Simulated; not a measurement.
# CdGa15P16: the cost of one run

Computed with an electronic-structure code (DFT PBE, scalar-relativistic, plane waves, PAW, unless a step's input says otherwise).

9 further runs of the same task are left out: 9 set aside as unsound or not needed.

**1. The starting structure**

It takes space group F-43m (No. 216, cubic). The conventional cell has a = 5.505 Å, b = 5.505 Å, c = 5.505 Å, α = 90.00°, β = 90.00°, γ = 90.00°. Ga (site symmetry -43m) is surrounded by 4 P at 2.38 Å. P (site symmetry -43m) is surrounded by 4 Ga at 2.38 Å.

Structure file:

```xyz
2
Lattice="0.0000 2.7526 2.7526 2.7526 0.0000 2.7526 2.7526 2.7526 0.0000" Properties=species:S:1:pos:R:3 pbc="T T T"
Ga    0.0000    0.0000    0.0000
P     4.1288    4.1288    4.1288
```

It goes back to an entry of the Materials Project.

It is the result of an earlier relaxation at this level (volume 20.85 Å³/atom; gap on the mesh: 1.58 eV).

The host's static dielectric tensor, from an earlier linear-response run, has a mean of 12.49.

The perfect supercell (rows 1 1 -3; -3 1 1; 1 1 1 in vectors of this cell) comes from an earlier run at this level (32 atoms, E(σ→0) -72632.9330 eV, gap 2.30 eV on its own mesh).

**2. The defect cell**

The atom at (0.250, 0.000, 0.750) of the supercell is replaced. A small random displacement (spread 0.06 Å) lets the symmetry of the site break.

**3. Charge state 0**

Input file input.yaml:

```yaml
crystal:
  lattice:
    - [-5.3913102402, -5.3913102402, 5.3913102402]
    - [5.3913102402, -5.3913102402, -5.3913102402]
    - [5.3913102402, 5.3913102402, 5.3913102402]
  atoms:
    - { symbol: Cd, position: [0.2642313745, 0.0128602778, 0.7635680143], spin: 0.2 }
    - { symbol: Ga, position: [0.0, 0.0, 0.0] }
    - { symbol: Ga, position: [0.5, 0.75, 0.75] }
    - { symbol: Ga, position: [0.25, 0.75, 0.0] }
    - { symbol: Ga, position: [0.0, 0.75, 0.25] }
    - { symbol: Ga, position: [0.75, 0.0, 0.25] }
    - { symbol: Ga, position: [0.5, 0.0, 0.5] }
    - { symbol: Ga, position: [0.0, 0.25, 0.75] }
    - { symbol: Ga, position: [0.75, 0.5, 0.75] }
    - { symbol: Ga, position: [0.5, 0.5, 0.0] }
    - { symbol: Ga, position: [0.25, 0.5, 0.25] }
    - { symbol: Ga, position: [0.0, 0.5, 0.5] }
    - { symbol: Ga, position: [0.75, 0.75, 0.5] }
    - { symbol: Ga, position: [0.75, 0.25, 0.0] }
    - { symbol: Ga, position: [0.5, 0.25, 0.25] }
    - { symbol: Ga, position: [0.25, 0.25, 0.5] }
    - { symbol: P, position: [0.2461785493, 0.7506975378, 0.7455380709], spin: 0.2 }
    - { symbol: P, position: [0.0, 0.75, 0.0] }
    - { symbol: P, position: [0.5, 0.5, 0.75] }
    - { symbol: P, position: [0.25, 0.5, 0.0] }
    - { symbol: P, position: [0.0, 0.5, 0.25] }
    - { symbol: P, position: [0.75, 0.75, 0.25] }
    - { symbol: P, position: [0.5, 0.75, 0.5] }
    - { symbol: P, position: [-0.0127308432, -0.0136546314, 0.7319962672], spin: 0.2 }
    - { symbol: P, position: [0.75, 0.25, 0.75] }
    - { symbol: P, position: [0.5059555833, 0.2693068595, 0.0186092596], spin: 0.2 }
    - { symbol: P, position: [0.25, 0.25, 0.25] }
    - { symbol: P, position: [0.0, 0.25, 0.5] }
    - { symbol: P, position: [0.75, 0.5, 0.5] }
    - { symbol: P, position: [0.75, 0.0, 0.0] }
    - { symbol: P, position: [0.5, 0.0, 0.25] }
    - { symbol: P, position: [0.2551408582, 0.0064237356, 0.5039809914], spin: 0.2 }
  host:
    lattice:
      - [0.0, 2.6956551201, 2.6956551201]
      - [2.6956551201, 0.0, 2.6956551201]
      - [2.6956551201, 2.6956551201, 0.0]
    atoms:
      - { symbol: Ga, position: [0.0, 0.0, 0.0] }
      - { symbol: P, position: [0.75, 0.75, 0.75] }
basis:
  ecutwfc: 420
  xc_grid: 2
kpoints:
  mp_grid: { grid: [2, 2, 2], shift: [0.5, 0.5, 0.5] }
hamiltonian:
  xc: lda
scf:
  occupations: { method: gaussian, width: 0.01 }
output:
  forces: true
  stress: false
  eigenvalues: true
  populations: true
  charged_corrections:
    defect_position: [0.25, 0.0, 0.75]
    epsilon: [[12.4889, 0.0, 0.0], [0.0, 12.4889, 0.0], [0.0, 0.0, 12.4889]]
magnetization:
  spin_polarized: true
relax:
  adjacent_minimum: "off"
  f_tol: 0.025
  max_steps: 45
```

Started as:

```sh
dft run input.yaml --threads 4 --pin off --max-ram 8192MiB --backend cpu --events-out ev --progress --plain --runs-dir out
```

**Question.** How long does this run take on 4 threads of Intel Xeon at 2.70GHz, shared host, and how much memory does it need?

About 9.4 min, with a peak of 2.5 GiB.
